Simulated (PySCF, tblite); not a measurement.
# C6H12BrNSi: geometry, infrared bands and NMR shifts

Aim: predict the infrared bands and NMR shifts of C6H12BrNSi (`C=CC[C@H](/N=C/C)[SiH2]Br`).

Programs: tblite 0.8.0 and PySCF 2.14.0, with density-fitted response routines of our own. Each step states its level of theory. These are calculated values for one molecule in the gas phase, unless marked as measured. Atoms count from 0, in the outputs and in this text.

**1. Starting geometry**

21 atoms, charge 0, multiplicity 1; geometry from: force field or distance geometry start.

Bonds of the start (Å): C0–C1 1.32, C1–C2 1.51, C2–C3 1.54, C3–N4 1.49, N4–C5 1.29, C5–C6 1.50, C3–Si7 1.91, Si7–Br8 2.22, C0–H9 1.09, C0–H10 1.09, C1–H11 1.10, C2–H12 1.10, C2–H13 1.11, C3–H14 1.09, C5–H15 1.09, C6–H16 1.09, C6–H17 1.10, C6–H18 1.10, Si7–H19 1.49, Si7–H20 1.50.

**2. Optimising the geometry with GFN2-xTB**

What the job is given:

```
{"job": {"kind": "relax", "xc": "GFN2-xTB", "basis": "xTB"}, "charge": 0, "multiplicity": 1}
C     -2.942000    -1.321200    -0.443700
C     -1.855100    -0.994200     0.239800
C     -1.420900     0.407700     0.578900
C     -0.100000     0.809200    -0.114500
N      0.997100    -0.002400     0.493500
C      1.628500    -0.759300    -0.340500
C      2.766700    -1.611600     0.133700
Si     0.323000     2.655800     0.120800
Br     2.132500     3.118200    -1.084700
H     -3.629800    -0.562100    -0.824500
H     -3.205300    -2.359000    -0.635500
H     -1.213600    -1.797400     0.628200
H     -1.345200     0.496200     1.676900
H     -2.219500     1.107700     0.272500
H     -0.198200     0.642000    -1.185200
H      1.386200    -0.820400    -1.400800
H      3.671500    -1.336900    -0.408100
H      2.529900    -2.666300    -0.075000
H      2.932300    -1.482400     1.215500
H      0.561500     3.006800     1.547700
H     -0.808700     3.486700    -0.395400
```

On the command line:

```console
$ OMP_NUM_THREADS=1 python probes_run.py task.json out
```

This one command runs all jobs of the session in turn.

Output:

```text
step      E/eV     max force
  0    -753.50648    2.773
  1    -753.63173    1.891
  2    -753.67556    0.539
  3    -753.68967    0.332
  4    -753.70454    0.239
  5    -753.71192    0.277
  6    -753.72040    0.223
  7    -753.72360    0.213
  8    -753.72618    0.131
  9    -753.72847    0.139
 10    -753.73036    0.111
 11    -753.73174    0.096
 12    -753.73315    0.109
 13    -753.73501    0.125
 14    -753.73747    0.111
 15    -753.74017    0.111
 16    -753.74257    0.098
 17    -753.74436    0.102
 18    -753.74559    0.084
 19    -753.74651    0.082
 20    -753.74730    0.076
 21    -753.74802    0.061
 22    -753.74866    0.060
 23    -753.74928    0.052
 24    -753.74995    0.078
 25    -753.75076    0.084
 26    -753.75165    0.085
 27    -753.75246    0.069
 28    -753.75303    0.042
 29    -753.75343    0.040
 30    -753.75378    0.047
 31    -753.75415    0.052
 32    -753.75456    0.044
 33    -753.75500    0.051
 34    -753.75541    0.055
 35    -753.75579    0.044
 36    -753.75615    0.043
 37    -753.75651    0.039
 38    -753.75688    0.048
 39    -753.75722    0.043
 40    -753.75749    0.035
 41    -753.75772    0.034
 42    -753.75794    0.039
 43    -753.75818    0.043
 44    -753.75840    0.042
 45    -753.75861    0.038
 46    -753.75885    0.051
 47    -753.75916    0.051
 48    -753.75948    0.050
 49    -753.75975    0.046
 50    -753.76000    0.047
 51    -753.76029    0.054
 52    -753.76066    0.054
 53    -753.76106    0.041
 54    -753.76139    0.037
 55    -753.76163    0.031
 56    -753.76183    0.033
 57    -753.76202    0.030
 58    -753.76215    0.027
 59    -753.76226    0.025
 60    -753.76236    0.025
 61    -753.76248    0.025
 62    -753.76257    0.024
 63    -753.76262    0.016
 64    -753.76266    0.015
 65    -753.76269    0.015
 66    -753.76274    0.017
 67    -753.76279    0.018
 68    -753.76283    0.019
 69    -753.76287    0.014
 70    -753.76290    0.015
 71    -753.76293    0.016
 72    -753.76296    0.012
 73    -753.76301    0.016
 74    -753.76307    0.019
 75    -753.76313    0.018
 76    -753.76318    0.017
 77    -753.76323    0.016
 78    -753.76329    0.019
 79    -753.76335    0.020
 80    -753.76343    0.020
 81    -753.76350    0.018
 82    -753.76358    0.017
 83    -753.76365    0.017
 84    -753.76372    0.020
 85    -753.76379    0.019
 86    -753.76384    0.017
 87    -753.76390    0.021
 88    -753.76394    0.018
 89    -753.76399    0.015
 90    -753.76402    0.014
 91    -753.76405    0.013
 92    -753.76407    0.010
 93    -753.76408    0.006
```

Relaxation path: (not every step is listed)

| step | energy from step 0 (eV) | largest force (eV/Å) |
| --- | --- | --- |
| 0 | 0.0000 | 2.7728 |
| 1 | -0.1252 | 1.8907 |
| 2 | -0.1691 | 0.5391 |
| 3 | -0.1832 | 0.3323 |
| 4 | -0.1981 | 0.2393 |
| 5 | -0.2054 | 0.2770 |
| 6 | -0.2139 | 0.2232 |
| 7 | -0.2171 | 0.2127 |
| 8 | -0.2197 | 0.1309 |
| 16 | -0.2361 | 0.0975 |
| 24 | -0.2435 | 0.0784 |
| 32 | -0.2481 | 0.0437 |
| 40 | -0.2510 | 0.0354 |
| 48 | -0.2530 | 0.0495 |
| 56 | -0.2554 | 0.0330 |
| 64 | -0.2562 | 0.0149 |
| 72 | -0.2565 | 0.0123 |
| 80 | -0.2569 | 0.0203 |
| 88 | -0.2575 | 0.0182 |
| 89 | -0.2575 | 0.0154 |
| 90 | -0.2575 | 0.0140 |
| 91 | -0.2576 | 0.0125 |
| 92 | -0.2576 | 0.0103 |
| 93 | -0.2576 | 0.0064 |

Close pairs (by a distance rule), those that changed most:

| bond | before (Å) | after (Å) | change (Å) |
| --- | --- | --- | --- |
| C3–N4 | 1.494 | 1.428 | -0.065 |
| Si7–H20 | 1.496 | 1.458 | -0.038 |
| Si7–H19 | 1.489 | 1.452 | -0.037 |
| N4–C5 | 1.291 | 1.257 | -0.034 |
| C3–H14 | 1.088 | 1.107 | +0.019 |
| C1–H11 | 1.099 | 1.082 | -0.017 |
| C6–H18 | 1.102 | 1.086 | -0.016 |
| C5–C6 | 1.499 | 1.484 | -0.015 |

The next job starts from the end point, and lists it.

**3. Harmonic vibrations with GFN2-xTB**

What the job is given:

```
{"job": {"kind": "ir", "xc": "GFN2-xTB", "basis": "xTB"}, "charge": 0, "multiplicity": 1}
C     -3.025239    -1.291522    -0.425142
C     -1.948513    -0.988526     0.274607
C     -1.498248     0.406608     0.568470
C     -0.189993     0.713353    -0.170511
N      0.880583    -0.058676     0.375778
C      1.648838    -0.718173    -0.368830
C      2.815793    -1.455200     0.175797
Si     0.362573     2.509236     0.151082
Br     2.138928     2.884475    -1.118516
H     -3.679754    -0.529502    -0.817545
H     -3.305545    -2.310607    -0.629804
H     -1.299064    -1.766284     0.654427
H     -1.322212     0.514626     1.641378
H     -2.266143     1.120384     0.261189
H     -0.334565     0.519808    -1.251236
H      1.504407    -0.775079    -1.459182
H      3.728721    -1.066846    -0.274376
H      2.741421    -2.511232    -0.080479
H      2.864455    -1.342194     1.254947
H      0.809320     2.682871     1.521462
H     -0.634682     3.479424    -0.283986
```

Output:

```text
mode    cm-1     km/mol
  1      29.4      5.36
  2      44.3      2.15
  3      52.1      2.25
  4      75.9      4.93
  5     102.0      1.75
  6     119.3      8.22
  7     164.4      1.67
  8     182.2      3.01
  9     186.7      0.32
 10     271.5      4.22
 11     320.5     25.64
 12     388.6      2.70
 13     435.2     11.06
 14     448.0     20.05
 15     486.5     26.71
 16     510.9     55.36
 17     596.6      2.80
 18     643.3     13.83
 19     718.6    467.65
 20     750.7    213.04
 21     785.9     60.97
 22     872.6      0.92
 23     878.4     14.82
 24     897.9     13.56
 25     947.0      0.86
 26     973.2     14.39
 27    1022.3     14.03
 28    1030.2     11.57
 29    1030.9     16.30
 30    1102.1     12.52
 31    1133.0     21.70
 32    1150.0      6.03
 33    1185.8     17.08
 34    1232.8     11.87
 35    1270.2      1.83
 36    1292.5      1.84
 37    1320.6     11.40
 38    1342.0     10.99
 39    1389.7     30.74
 40    1415.6      2.50
 41    1459.2      6.90
 42    1460.0     15.24
 43    1461.8      0.22
 44    1719.2     13.74
 45    1745.5     68.04
 46    2313.0    274.16
 47    2369.7    184.67
 48    2764.1     72.58
 49    2821.2    105.29
 50    2964.0     41.52
 51    2969.6     25.34
 52    3005.8     15.51
 53    3017.8     11.81
 54    3060.0     16.07
 55    3063.2     24.23
 56    3094.1     28.75
 57    3125.1     48.73
```

Which atoms move in the most intense modes:

| cm⁻¹ | km/mol | atoms |
| --- | --- | --- |
| 719 | 467.6 | H20 47 %, H19 43 % |
| 751 | 213.0 | H19 48 %, H20 45 % |
| 786 | 61.0 | C3 34 %, Si7 16 %, H14 12 %, H15 11 % |
| 1746 | 68.0 | C5 55 %, N4 42 % |
| 2313 | 274.2 | H20 96 % |
| 2370 | 184.7 | H19 96 % |
| 2764 | 72.6 | H14 93 % |
| 2821 | 105.3 | H15 93 % |

**4. Nuclear shieldings: PBE0/pcSseg-1**

Settings changed since step 3:

```diff
@@ -1,2 +1,2 @@
-{"job": {"kind": "ir", "xc": "GFN2-xTB", "basis": "xTB"}, "charge": 0, "multiplicity": 1}
+{"job": {"kind": "nmr", "xc": "PBE0", "basis": "pcSseg-1"}, "charge": 0, "multiplicity": 1}
 C     -3.025239    -1.291522    -0.425142
```

Method: GIAO PBE0/pcSseg-1 NMR shielding, non-relativistic, gas phase.

Output:

```text
coarse grid: 79608 points
cycle   1  E = -3153.1101384756  dE = -2.265e-01  |g| = 7.999e-01  |ddm| = 4.174e+00
cycle   2  E = -3153.0975927416  dE =  1.255e-02  |g| = 6.112e-01  |ddm| = 9.901e-01
cycle   3  E = -3153.1560460927  dE = -5.845e-02  |g| = 2.727e-01  |ddm| = 7.380e-01
cycle   4  E = -3153.1705934766  dE = -1.455e-02  |g| = 8.600e-02  |ddm| = 2.574e-01
cycle   5  E = -3153.1722415702  dE = -1.648e-03  |g| = 1.456e-02  |ddm| = 7.819e-02
cycle   6  E = -3153.1722847040  dE = -4.313e-05  |g| = 3.967e-03  |ddm| = 1.465e-02
cycle   7  E = -3153.1722877859  dE = -3.082e-06  |g| = 1.508e-03  |ddm| = 4.825e-03
final grid: 167704 points
cycle   8  E = -3153.1723171659  dE =  8.495e-07  |g| = 2.422e-03  |ddm| = 3.727e-03
cycle   9  E = -3153.1723143408  dE =  2.825e-06  |g| = 4.118e-03  |ddm| = 5.326e-03
cycle  10  E = -3153.1723186438  dE = -4.303e-06  |g| = 2.203e-04  |ddm| = 3.306e-03
cycle  11  E = -3153.1723186548  dE = -1.099e-08  |g| = 4.746e-05  |ddm| = 1.906e-04
cycle  12  E = -3153.1723186552  dE = -4.202e-10  |g| = 1.524e-05  |ddm| = 4.765e-05
converged SCF energy = -3153.1723186552

GIAO shielding tensors (ppm)
atom      isotropic    diamagn.    paramagn.     s11        s22        s33       span
  0 C       65.179     253.239    -188.061    -45.083     83.487    157.132    202.215
  1 C       39.229     256.015    -216.786    -88.952     42.112    164.526    253.478
  2 C      146.970     249.169    -102.199    136.363    147.826    156.721     20.358
  3 C      115.641     253.465    -137.824    100.727    111.604    134.591     33.864
  4 N      -97.952     332.610    -430.562   -393.790   -109.898    209.831    603.621
  5 C       20.986     258.612    -237.626    -74.974     24.410    113.522    188.496
  6 C      160.270     249.679     -89.409    143.798    148.724    188.288     44.490
  7 Si     361.715     878.827    -517.113    307.547    373.585    404.012     96.466
  8 Br    2795.875    3125.950    -330.075   2639.363   2860.611   2887.652    248.290
  9 H       26.335      30.940      -4.605     22.757     25.512     30.737      7.980
 10 H       26.431      29.361      -2.930     23.491     25.265     30.537      7.046
 11 H       25.499      33.234      -7.734     22.842     23.638     30.017      7.175
 12 H       28.906      31.811      -2.905     25.394     28.735     32.589      7.195
 13 H       29.598      32.832      -3.234     25.096     29.690     34.006      8.910
 14 H       28.694      35.116      -6.422     25.308     29.436     31.339      6.030
 15 H       23.850      34.604     -10.754     21.476     23.688     26.387      4.911
 16 H       29.543      28.086       1.457     25.865     28.605     34.158      8.293
 17 H       29.648      28.884       0.765     26.453     27.387     35.104      8.651
 18 H       29.460      30.039      -0.579     26.120     28.653     33.608      7.488
 19 H       26.740      28.840      -2.100     22.256     25.506     32.457     10.201
 20 H       26.498      28.560      -2.062     21.459     25.798     32.237     10.778
```

It took 67 s on 1 thread of Arm Neoverse V1, shared host; peak memory 1.1 GiB.

Shifts follow as δ = σ(reference) − σ, with reference shieldings (ppm) from runs at the same level and on the same kind of geometry: 1H TMS 31.72, 13C TMS 186.9, 29Si TMS 349.2, 15N NH3 267.7, 79Br HBr 2622. The references are single molecules in the gas phase, so shifts against H2O, NH3, PH3, H3PO4 or CFCl3 are not on the usual liquid scales and can be off by tens of ppm. Atoms listed in one row are averaged.

| atoms | environment | σ (ppm) | δ (ppm) | δ scaled to CDCl3 |
| --- | --- | --- | --- | --- |
| C5 | C=N carbon | 21.0 | 165.9 | 160.0 |
| C1 | alkene CH | 39.2 | 147.7 | 142.2 |
| C0 | terminal =CH2 carbon | 65.2 | 121.7 | 116.9 |
| C3 | sp3 CH bonded to N and Si | 115.6 | 71.3 | 67.7 |
| C2 | allylic sp3 CH2 | 147.0 | 40.0 | 37.1 |
| C6 | methyl carbon | 160.3 | 26.7 | 24.1 |
| H15 | hydrogen on a C=N carbon | 23.85 | 7.87 | 7.52 |
| H11 | hydrogen on an alkene CH | 25.50 | 6.22 | 5.97 |
| H9 | hydrogen on a terminal =CH2 carbon | 26.34 | 5.38 | 5.18 |
| H10 | hydrogen on a terminal =CH2 carbon | 26.43 | 5.29 | 5.09 |
| H20 | hydrogen on a silicon bonded to C, Br | 26.50 | 5.22 | – |
| H19 | hydrogen on a silicon bonded to C, Br | 26.74 | 4.98 | – |
| H14 | hydrogen on an sp3 CH bonded to N and Si | 28.69 | 3.02 | 2.95 |
| H12 | hydrogen on an allylic sp3 CH2 | 28.91 | 2.81 | 2.76 |
| H16, H17, H18 | hydrogen on a methyl carbon | 29.55 | 2.17 | 2.15 |
| H13 | hydrogen on an allylic sp3 CH2 | 29.60 | 2.12 | 2.10 |
| N4 | imine nitrogen | -98.0 | 365.7 | – |
| Si7 | silicon bonded to C, Br, 2 H | 361.7 | -12.6 | – |
| Br8 | bromine bonded to Si | 2796 | -174 | – |

The scaled column applies a straight-line fit of computed shieldings to shifts measured in CDCl3, with any fitted terms for Cl, Br or S neighbours (root-mean-square error 0.16 ppm for H, 1.9 ppm for C).

The run also stored atomic charges by several schemes (e):

| atoms | Mulliken | IAO | Hirshfeld | ESP fit |
| --- | --- | --- | --- | --- |
| C0 | -0.14 | -0.32 | -0.11 | -0.46 |
| C1 | -0.22 | -0.13 | -0.04 | -0.19 |
| C2 | -0.13 | -0.26 | -0.07 | 0.02 |
| C3 | -0.36 | -0.26 | -0.07 | 0.05 |
| N4 | -0.39 | -0.29 | -0.14 | -0.57 |
| C5 | 0.01 | 0.04 | 0.05 | 0.46 |
| C6 | -0.23 | -0.44 | -0.12 | -0.45 |
| Si7 | 0.77 | 0.73 | 0.32 | 0.05 |
| Br8 | -0.38 | -0.27 | -0.12 | -0.14 |

Mayer bond orders: C0–C1 1.99, C1–C2 1.05, C2–C3 1.00, C3–N4 0.96, N4–C5 1.87, C5–C6 1.05, C3–Si7 0.85, Si7–Br8 0.92.

**5. Outcome**

| quantity | value |
| --- | --- |
| strongest single infrared mode (GFN2-xTB) | 719 cm⁻¹, 468 km/mol |
| zero-point energy (GFN2-xTB) | 101.8 kcal/mol |
| 13C shifts against TMS (PBE0/pcSseg-1) | 165.9, 147.7, 121.7, 71.3, 40.0, 26.7 ppm |
| 1H shifts against TMS (PBE0/pcSseg-1, means over atoms taken as alike) | 7.87, 6.22, 5.38, 5.29, 5.22, 4.98, 3.02, 2.81, 2.17, 2.12 ppm |
| 15N shifts against NH3 (PBE0/pcSseg-1) | 365.7 ppm |
| 29Si shifts against TMS (PBE0/pcSseg-1) | -12.6 ppm |
| 79Br shifts against HBr (PBE0/pcSseg-1) | -174 ppm |

**Reading.** The optimisation took 93 steps and gained 0.258 eV; among the close pairs (by a distance rule), C3–N4 changed most, from 1.494 to 1.428 Å. No mode is imaginary among the 57: a minimum at this level. The strongest single mode, at 719 cm⁻¹, moves mainly H20 and H19. GFN2-xTB is a fitted tight-binding method: band positions and strengths are rough. Its intensities can rank the bands wrongly. At PBE0/pcSseg-1: Shielding is most anisotropic at N4 (span 604 ppm, paramagnetic term -431 ppm). Spin-orbit coupling is left out, which matters for shieldings and couplings at and beside the heavy atoms.
